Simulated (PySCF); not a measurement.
**TMS (C₄H₁₂Si): NMR shifts in solvents**

Aim: compute the NMR shifts of TMS (C₄H₁₂Si) (`C[Si](C)(C)C`), and see what a dielectric continuum does where one was used.

The runs use PySCF 2.14.0, with density-fitted response routines of our own; the level of theory stands in each step. All values are computed, except where a source is named. Atoms are numbered from 0 throughout.

## Step 1: The starting structure

17 atoms, charge 0, multiplicity 1; geometry from: PBE0-D3(BJ)/def2-SVP.

Bonds of the start (Å): C0–Si1 1.88, Si1–C2 1.88, Si1–C3 1.88, Si1–C4 1.88, C0–H5 1.10, C0–H6 1.10, C0–H7 1.10, C2–H8 1.10, C2–H9 1.10, C2–H10 1.10, C3–H11 1.10, C3–H12 1.10, C3–H13 1.10, C4–H14 1.10, C4–H15 1.10, C4–H16 1.10.

## Step 2: Nuclear shieldings: PBE0/pcSseg-1 in chloroform

The job: settings as JSON, then the geometry in Å.

```
{"job": {"kind": "nmr", "xc": "PBE0", "basis": "pcSseg-1", "solvent": "chloroform", "pop": false}, "charge": 0, "multiplicity": 1}
C     -0.180747    -1.240545    -1.408462
Si    -0.000825    -0.000311    -0.001219
C     -0.055992     1.749749    -0.697328
C     -1.411319    -0.230306     1.227111
C      1.644849    -0.274957     0.874134
H     -1.135152    -1.100735    -1.940972
H     -0.154322    -2.276003    -1.032940
H      0.632833    -1.128822    -2.142990
H      0.039853     2.499992     0.103833
H     -1.006359     1.938552    -1.221935
H      0.762667     1.918529    -1.415138
H     -2.389019    -0.072259     0.744333
H     -1.407420    -1.246206     1.653513
H     -1.329650     0.484519     2.061621
H      1.708835    -1.292103     1.292664
H      2.490715    -0.143315     0.180476
H      1.777044     0.438270     1.703477
```

Method: GIAO PBE0/pcSseg-1 NMR shielding, non-relativistic, IEF-PCM chloroform.

The program printed:

```text
coarse grid: 13408 points
cycle   1  E = -448.7221222017  dE = -1.363e-02  |g| = 5.612e-01  |ddm| = 3.408e+00
cycle   2  E = -448.7085793686  dE =  1.354e-02  |g| = 6.033e-01  |ddm| = 9.102e-01
cycle   3  E = -448.8038358501  dE = -9.526e-02  |g| = 1.083e-02  |ddm| = 4.907e-01
cycle   4  E = -448.8038601520  dE = -2.430e-05  |g| = 6.805e-03  |ddm| = 2.386e-02
cycle   5  E = -448.8038711709  dE = -1.102e-05  |g| = 2.956e-04  |ddm| = 8.380e-03
cycle   6  E = -448.8038711958  dE = -2.484e-08  |g| = 9.687e-05  |ddm| = 6.226e-04
final grid: 121224 points
cycle   7  E = -448.8325100281  dE = -2.491e-05  |g| = 7.951e-03  |ddm| = 2.139e-02
cycle   8  E = -448.8325068190  dE =  3.209e-06  |g| = 8.794e-03  |ddm| = 1.282e-02
cycle   9  E = -448.8325263572  dE = -1.954e-05  |g| = 1.546e-04  |ddm| = 6.481e-03
cycle  10  E = -448.8325263600  dE = -2.785e-09  |g| = 4.140e-05  |ddm| = 1.852e-04
cycle  11  E = -448.8325263604  dE = -3.931e-10  |g| = 2.004e-05  |ddm| = 7.163e-05
converged SCF energy = -448.8325263604

GIAO shielding tensors (ppm)
atom      isotropic    diamagn.    paramagn.     s11        s22        s33       span
  0 C      185.189     255.433     -70.244    182.455    182.536    190.577      8.122
  1 Si     351.853     881.402    -529.549    351.641    351.915    352.004      0.363
  2 C      185.141     255.443     -70.302    182.420    182.435    190.567      8.147
  3 C      185.160     255.436     -70.277    182.406    182.515    190.559      8.154
  4 C      185.168     255.440     -70.271    182.411    182.529    190.565      8.154
  5 H       31.247      31.293      -0.046     27.052     28.697     37.992     10.940
  6 H       31.246      31.290      -0.044     27.050     28.684     38.003     10.953
  7 H       31.246      31.294      -0.048     27.054     28.695     37.989     10.935
  8 H       31.249      31.306      -0.057     27.059     28.695     37.993     10.934
  9 H       31.249      31.303      -0.054     27.059     28.696     37.990     10.931
 10 H       31.249      31.303      -0.054     27.060     28.693     37.995     10.934
 11 H       31.246      31.295      -0.049     27.054     28.692     37.992     10.938
 12 H       31.245      31.293      -0.048     27.053     28.682     38.001     10.947
 13 H       31.249      31.305      -0.056     27.058     28.706     37.985     10.927
 14 H       31.246      31.296      -0.050     27.054     28.685     37.999     10.944
 15 H       31.248      31.300      -0.051     27.055     28.694     37.996     10.941
 16 H       31.248      31.304      -0.056     27.057     28.701     37.987     10.930
```

Run time: 12 s. Hardware: 1 thread, shared host.

Shifts follow as δ = σ(reference) − σ, with reference shieldings (ppm) from runs at the same level and on the same kind of geometry: 1H TMS 31.25, 13C TMS 185.2, 29Si TMS 351.9. The references are single molecules in the same continuum. This molecule is itself the reference for 13C, 1H, 29Si, where its shift is zero by definition. Atoms listed in one row are averaged.

```csv
atoms,environment,σ (ppm),δ (ppm)
"C0, C2, C3, C4",methyl carbon bonded to Si,185.2,0.0
"H5, H6, H7, H8, H9 and 7 more",hydrogen on a methyl carbon bonded to Si,31.25,0.00
Si1,silicon bonded to 4 C,351.9,0.0
```

## Step 3: Shielding tensors: PBE0/pcSseg-1 in dimethylsulfoxide

The job, as its differences from that of step 2:

```diff
@@ -1,2 +1,2 @@
-{"job": {"kind": "nmr", "xc": "PBE0", "basis": "pcSseg-1", "solvent": "chloroform", "pop": false}, "charge": 0, "multiplicity": 1}
+{"job": {"kind": "nmr", "xc": "PBE0", "basis": "pcSseg-1", "solvent": "dimethylsulfoxide", "pop": false}, "charge": 0, "multiplicity": 1}
 C     -0.180747    -1.240545    -1.408462
```

Method: GIAO PBE0/pcSseg-1 NMR shielding, non-relativistic, IEF-PCM dimethylsulfoxide.

The program printed:

```text
coarse grid: 13408 points
cycle   1  E = -448.7232159483  dE = -1.462e-02  |g| = 5.597e-01  |ddm| = 3.408e+00
cycle   2  E = -448.7108366174  dE =  1.238e-02  |g| = 5.983e-01  |ddm| = 8.979e-01
cycle   3  E = -448.8043951861  dE = -9.356e-02  |g| = 9.692e-03  |ddm| = 4.819e-01
cycle   4  E = -448.8044166019  dE = -2.142e-05  |g| = 5.610e-03  |ddm| = 2.101e-02
cycle   5  E = -448.8044236792  dE = -7.077e-06  |g| = 3.344e-04  |ddm| = 6.933e-03
final grid: 121224 points
cycle   6  E = -448.8330603919  dE = -2.519e-05  |g| = 7.870e-03  |ddm| = 2.149e-02
cycle   7  E = -448.8330574056  dE =  2.986e-06  |g| = 8.671e-03  |ddm| = 1.277e-02
cycle   8  E = -448.8330764424  dE = -1.904e-05  |g| = 1.467e-04  |ddm| = 6.403e-03
cycle   9  E = -448.8330764444  dE = -1.992e-09  |g| = 3.403e-05  |ddm| = 1.404e-04
cycle  10  E = -448.8330764446  dE = -1.470e-10  |g| = 1.512e-05  |ddm| = 4.968e-05
converged SCF energy = -448.8330764446

GIAO shielding tensors (ppm)
atom      isotropic    diamagn.    paramagn.     s11        s22        s33       span
  0 C      185.506     255.582     -70.076    182.748    182.827    190.943      8.195
  1 Si     351.773     881.402    -529.629    351.563    351.833    351.922      0.359
  2 C      185.459     255.591     -70.132    182.714    182.728    190.934      8.221
  3 C      185.478     255.586     -70.108    182.701    182.807    190.926      8.225
  4 C      185.484     255.588     -70.104    182.704    182.820    190.930      8.226
  5 H       31.239      31.307      -0.068     27.028     28.687     38.001     10.972
  6 H       31.237      31.304      -0.066     27.026     28.675     38.012     10.986
  7 H       31.238      31.308      -0.070     27.030     28.686     37.998     10.967
  8 H       31.241      31.320      -0.079     27.035     28.686     38.002     10.967
  9 H       31.241      31.317      -0.076     27.036     28.687     37.999     10.964
 10 H       31.241      31.317      -0.076     27.036     28.684     38.004     10.967
 11 H       31.239      31.310      -0.071     27.031     28.684     38.002     10.971
 12 H       31.237      31.307      -0.070     27.029     28.673     38.010     10.981
 13 H       31.241      31.319      -0.078     27.033     28.696     37.993     10.960
 14 H       31.237      31.310      -0.072     27.030     28.675     38.007     10.977
 15 H       31.240      31.313      -0.073     27.031     28.685     38.005     10.974
 16 H       31.240      31.319      -0.078     27.034     28.692     37.996     10.962
```

It took 13 s on 1 thread, shared host.

This run: δ C0 0.0, Si1 0.0, H5 0.00 ppm (means over like atoms).

## Step 4: Shielding tensors: PBE0/pcSseg-1 in water

The job, as its differences from that of step 3:

```diff
@@ -1,2 +1,2 @@
-{"job": {"kind": "nmr", "xc": "PBE0", "basis": "pcSseg-1", "solvent": "dimethylsulfoxide", "pop": false}, "charge": 0, "multiplicity": 1}
+{"job": {"kind": "nmr", "xc": "PBE0", "basis": "pcSseg-1", "solvent": "water", "pop": false}, "charge": 0, "multiplicity": 1}
 C     -0.180747    -1.240545    -1.408462
```

Level: GIAO PBE0/pcSseg-1 NMR shielding, non-relativistic, IEF-PCM water.

The program printed:

```text
coarse grid: 13408 points
cycle   1  E = -448.7232713298  dE = -1.467e-02  |g| = 5.596e-01  |ddm| = 3.408e+00
cycle   2  E = -448.7109503320  dE =  1.232e-02  |g| = 5.980e-01  |ddm| = 8.973e-01
cycle   3  E = -448.8044240353  dE = -9.347e-02  |g| = 9.640e-03  |ddm| = 4.815e-01
cycle   4  E = -448.8044453379  dE = -2.130e-05  |g| = 5.550e-03  |ddm| = 2.088e-02
cycle   5  E = -448.8044522391  dE = -6.901e-06  |g| = 3.366e-04  |ddm| = 6.861e-03
final grid: 121224 points
cycle   6  E = -448.8330888288  dE = -2.520e-05  |g| = 7.870e-03  |ddm| = 2.149e-02
cycle   7  E = -448.8330858530  dE =  2.976e-06  |g| = 8.669e-03  |ddm| = 1.277e-02
cycle   8  E = -448.8331048801  dE = -1.903e-05  |g| = 1.469e-04  |ddm| = 6.399e-03
cycle   9  E = -448.8331048821  dE = -1.988e-09  |g| = 3.410e-05  |ddm| = 1.401e-04
cycle  10  E = -448.8331048822  dE = -1.520e-10  |g| = 1.505e-05  |ddm| = 4.978e-05
converged SCF energy = -448.8331048822

GIAO shielding tensors (ppm)
atom      isotropic    diamagn.    paramagn.     s11        s22        s33       span
  0 C      185.523     255.590     -70.067    182.763    182.842    190.963      8.199
  1 Si     351.769     881.402    -529.633    351.559    351.829    351.918      0.359
  2 C      185.475     255.599     -70.123    182.729    182.743    190.954      8.225
  3 C      185.495     255.594     -70.099    182.716    182.822    190.946      8.229
  4 C      185.501     255.596     -70.095    182.719    182.835    190.949      8.230
  5 H       31.238      31.308      -0.070     27.027     28.687     38.001     10.974
  6 H       31.237      31.304      -0.067     27.024     28.674     38.012     10.988
  7 H       31.238      31.309      -0.071     27.029     28.686     37.998     10.969
  8 H       31.241      31.321      -0.080     27.034     28.686     38.003     10.969
  9 H       31.240      31.318      -0.077     27.035     28.687     38.000     10.965
 10 H       31.241      31.318      -0.077     27.035     28.683     38.004     10.969
 11 H       31.238      31.310      -0.072     27.030     28.684     38.002     10.972
 12 H       31.237      31.308      -0.071     27.028     28.672     38.010     10.982
 13 H       31.240      31.320      -0.079     27.032     28.696     37.994     10.962
 14 H       31.237      31.310      -0.073     27.029     28.675     38.008     10.979
 15 H       31.240      31.314      -0.074     27.029     28.685     38.005     10.976
 16 H       31.240      31.319      -0.079     27.032     28.691     37.996     10.964
```

Run time: 12 s. Hardware: 1 thread, shared host.

Key values: δ C0 0.0, Si1 0.0, H5 0.00 ppm (means over like atoms).

## Step 5: NMR shieldings: PBE0/pcSseg-1 in acetonitrile

The job, as its differences from that of step 4:

```diff
@@ -1,2 +1,2 @@
-{"job": {"kind": "nmr", "xc": "PBE0", "basis": "pcSseg-1", "solvent": "water", "pop": false}, "charge": 0, "multiplicity": 1}
+{"job": {"kind": "nmr", "xc": "PBE0", "basis": "pcSseg-1", "solvent": "acetonitrile", "pop": false}, "charge": 0, "multiplicity": 1}
 C     -0.180747    -1.240545    -1.408462
```

Method: GIAO PBE0/pcSseg-1 NMR shielding, non-relativistic, IEF-PCM acetonitrile.

The program printed:

```text
coarse grid: 13408 points
cycle   1  E = -448.7231734027  dE = -1.458e-02  |g| = 5.597e-01  |ddm| = 3.408e+00
cycle   2  E = -448.7107492190  dE =  1.242e-02  |g| = 5.985e-01  |ddm| = 8.983e-01
cycle   3  E = -448.8043730588  dE = -9.362e-02  |g| = 9.732e-03  |ddm| = 4.823e-01
cycle   4  E = -448.8043945636  dE = -2.150e-05  |g| = 5.656e-03  |ddm| = 2.111e-02
cycle   5  E = -448.8044017779  dE = -7.214e-06  |g| = 3.328e-04  |ddm| = 6.989e-03
final grid: 121224 points
cycle   6  E = -448.8330385849  dE = -2.519e-05  |g| = 7.869e-03  |ddm| = 2.149e-02
cycle   7  E = -448.8330355906  dE =  2.994e-06  |g| = 8.673e-03  |ddm| = 1.278e-02
cycle   8  E = -448.8330546349  dE = -1.904e-05  |g| = 1.465e-04  |ddm| = 6.406e-03
cycle   9  E = -448.8330546369  dE = -1.988e-09  |g| = 3.399e-05  |ddm| = 1.407e-04
cycle  10  E = -448.8330546371  dE = -1.546e-10  |g| = 1.518e-05  |ddm| = 4.964e-05
converged SCF energy = -448.8330546371

GIAO shielding tensors (ppm)
atom      isotropic    diamagn.    paramagn.     s11        s22        s33       span
  0 C      185.493     255.576     -70.083    182.736    182.815    190.929      8.192
  1 Si     351.776     881.402    -529.626    351.566    351.836    351.925      0.360
  2 C      185.446     255.585     -70.139    182.702    182.717    190.920      8.218
  3 C      185.466     255.580     -70.114    182.689    182.795    190.912      8.222
  4 C      185.472     255.582     -70.110    182.692    182.809    190.915      8.223
  5 H       31.239      31.306      -0.067     27.029     28.688     38.000     10.971
  6 H       31.238      31.303      -0.065     27.027     28.675     38.012     10.985
  7 H       31.238      31.307      -0.069     27.031     28.687     37.998     10.966
  8 H       31.241      31.320      -0.078     27.036     28.686     38.002     10.966
  9 H       31.241      31.316      -0.075     27.037     28.688     37.999     10.962
 10 H       31.242      31.317      -0.075     27.037     28.684     38.003     10.966
 11 H       31.239      31.309      -0.070     27.032     28.684     38.001     10.970
 12 H       31.238      31.306      -0.069     27.030     28.673     38.009     10.979
 13 H       31.241      31.318      -0.077     27.034     28.697     37.993     10.959
 14 H       31.238      31.309      -0.071     27.031     28.675     38.007     10.976
 15 H       31.241      31.313      -0.072     27.032     28.685     38.004     10.973
 16 H       31.241      31.318      -0.077     27.034     28.692     37.995     10.961
```

It took 13 s on 1 thread, shared host.

Key values: δ C0 0.0, Si1 0.0, H5 0.00 ppm (means over like atoms).

## Step 6: NMR shieldings: PBE0/pcSseg-1 in benzene

The job, as its differences from that of step 5:

```diff
@@ -1,2 +1,2 @@
-{"job": {"kind": "nmr", "xc": "PBE0", "basis": "pcSseg-1", "solvent": "acetonitrile", "pop": false}, "charge": 0, "multiplicity": 1}
+{"job": {"kind": "nmr", "xc": "PBE0", "basis": "pcSseg-1", "solvent": "benzene", "pop": false}, "charge": 0, "multiplicity": 1}
 C     -0.180747    -1.240545    -1.408462
```

Level: GIAO PBE0/pcSseg-1 NMR shielding, non-relativistic, IEF-PCM benzene.

The program printed:

```text
coarse grid: 13408 points
cycle   1  E = -448.7210823635  dE = -1.271e-02  |g| = 5.628e-01  |ddm| = 3.408e+00
cycle   2  E = -448.7064157261  dE =  1.467e-02  |g| = 6.081e-01  |ddm| = 9.224e-01
cycle   3  E = -448.8033214704  dE = -9.691e-02  |g| = 1.209e-02  |ddm| = 4.993e-01
cycle   4  E = -448.8033498185  dE = -2.835e-05  |g| = 7.923e-03  |ddm| = 2.694e-02
cycle   5  E = -448.8033652666  dE = -1.545e-05  |g| = 2.659e-04  |ddm| = 9.737e-03
cycle   6  E = -448.8033652866  dE = -1.999e-08  |g| = 9.116e-05  |ddm| = 5.863e-04
final grid: 121224 points
cycle   7  E = -448.8320063431  dE = -2.479e-05  |g| = 7.973e-03  |ddm| = 2.140e-02
cycle   8  E = -448.8320029246  dE =  3.418e-06  |g| = 8.856e-03  |ddm| = 1.296e-02
cycle   9  E = -448.8320227642  dE = -1.984e-05  |g| = 1.597e-04  |ddm| = 6.580e-03
cycle  10  E = -448.8320227675  dE = -3.268e-09  |g| = 4.942e-05  |ddm| = 2.128e-04
cycle  11  E = -448.8320227681  dE = -6.183e-10  |g| = 2.211e-05  |ddm| = 8.501e-05
converged SCF energy = -448.8320227681

GIAO shielding tensors (ppm)
atom      isotropic    diamagn.    paramagn.     s11        s22        s33       span
  0 C      184.903     255.299     -70.395    182.188    182.270    190.252      8.064
  1 Si     351.924     881.401    -529.477    351.712    351.987    352.075      0.363
  2 C      184.854     255.308     -70.454    182.153    182.167    190.242      8.089
  3 C      184.873     255.302     -70.429    182.136    182.249    190.234      8.097
  4 C      184.883     255.305     -70.422    182.144    182.264    190.241      8.097
  5 H       31.255      31.282      -0.027     27.075     28.706     37.984     10.909
  6 H       31.253      31.278      -0.025     27.072     28.693     37.995     10.922
  7 H       31.253      31.282      -0.029     27.076     28.704     37.980     10.904
  8 H       31.257      31.294      -0.037     27.081     28.704     37.985     10.904
  9 H       31.256      31.291      -0.034     27.082     28.705     37.982     10.901
 10 H       31.257      31.291      -0.035     27.082     28.701     37.986     10.904
 11 H       31.253      31.283      -0.030     27.076     28.701     37.984     10.908
 12 H       31.253      31.281      -0.028     27.076     28.691     37.992     10.917
 13 H       31.257      31.294      -0.036     27.081     28.715     37.977     10.896
 14 H       31.253      31.284      -0.031     27.077     28.693     37.990     10.914
 15 H       31.256      31.288      -0.032     27.077     28.703     37.988     10.911
 16 H       31.256      31.292      -0.037     27.079     28.709     37.978     10.899
```

Wall time 13 s (1 thread, shared host).

This run: δ C0 0.0, Si1 0.0, H5 0.00 ppm (means over like atoms).

## Step 7: Shielding tensors: PBE0/pcSseg-1 in methanol

The job, as its differences from that of step 6:

```diff
@@ -1,2 +1,2 @@
-{"job": {"kind": "nmr", "xc": "PBE0", "basis": "pcSseg-1", "solvent": "benzene", "pop": false}, "charge": 0, "multiplicity": 1}
+{"job": {"kind": "nmr", "xc": "PBE0", "basis": "pcSseg-1", "solvent": "methanol", "pop": false}, "charge": 0, "multiplicity": 1}
 C     -0.180747    -1.240545    -1.408462
```

With the program's defaults for keys left out, this is: GIAO PBE0/pcSseg-1 NMR shielding, non-relativistic, IEF-PCM methanol.

The program printed:

```text
coarse grid: 13408 points
cycle   1  E = -448.7231566353  dE = -1.457e-02  |g| = 5.598e-01  |ddm| = 3.408e+00
cycle   2  E = -448.7107147653  dE =  1.244e-02  |g| = 5.985e-01  |ddm| = 8.985e-01
cycle   3  E = -448.8043643467  dE = -9.365e-02  |g| = 9.748e-03  |ddm| = 4.824e-01
cycle   4  E = -448.8043858872  dE = -2.154e-05  |g| = 5.674e-03  |ddm| = 2.115e-02
cycle   5  E = -448.8043931557  dE = -7.269e-06  |g| = 3.322e-04  |ddm| = 7.011e-03
final grid: 121224 points
cycle   6  E = -448.8330300000  dE = -2.519e-05  |g| = 7.869e-03  |ddm| = 2.149e-02
cycle   7  E = -448.8330270025  dE =  2.998e-06  |g| = 8.674e-03  |ddm| = 1.278e-02
cycle   8  E = -448.8330460498  dE = -1.905e-05  |g| = 1.464e-04  |ddm| = 6.407e-03
cycle   9  E = -448.8330460518  dE = -1.990e-09  |g| = 3.398e-05  |ddm| = 1.408e-04
cycle  10  E = -448.8330460520  dE = -1.522e-10  |g| = 1.520e-05  |ddm| = 4.963e-05
converged SCF energy = -448.8330460520

GIAO shielding tensors (ppm)
atom      isotropic    diamagn.    paramagn.     s11        s22        s33       span
  0 C      185.488     255.574     -70.085    182.732    182.811    190.923      8.191
  1 Si     351.777     881.402    -529.625    351.567    351.838    351.927      0.360
  2 C      185.441     255.583     -70.142    182.698    182.712    190.914      8.216
  3 C      185.460     255.578     -70.117    182.685    182.791    190.906      8.221
  4 C      185.467     255.580     -70.113    182.687    182.804    190.909      8.222
  5 H       31.239      31.306      -0.067     27.029     28.688     38.000     10.971
  6 H       31.238      31.303      -0.065     27.027     28.675     38.011     10.984
  7 H       31.239      31.307      -0.069     27.032     28.687     37.997     10.966
  8 H       31.241      31.319      -0.078     27.036     28.687     38.002     10.965
  9 H       31.241      31.316      -0.075     27.037     28.688     37.999     10.962
 10 H       31.242      31.317      -0.075     27.038     28.684     38.003     10.966
 11 H       31.239      31.309      -0.070     27.032     28.684     38.001     10.969
 12 H       31.238      31.306      -0.069     27.030     28.673     38.009     10.979
 13 H       31.241      31.318      -0.077     27.035     28.697     37.993     10.958
 14 H       31.238      31.309      -0.071     27.031     28.676     38.007     10.976
 15 H       31.241      31.313      -0.072     27.032     28.686     38.004     10.972
 16 H       31.241      31.318      -0.077     27.035     28.692     37.995     10.960
```

Wall time 14 s (1 thread, shared host).

In short: δ C0 0.0, Si1 0.0, H5 0.00 ppm (means over like atoms).

(Part 1 of 2 ends here.)
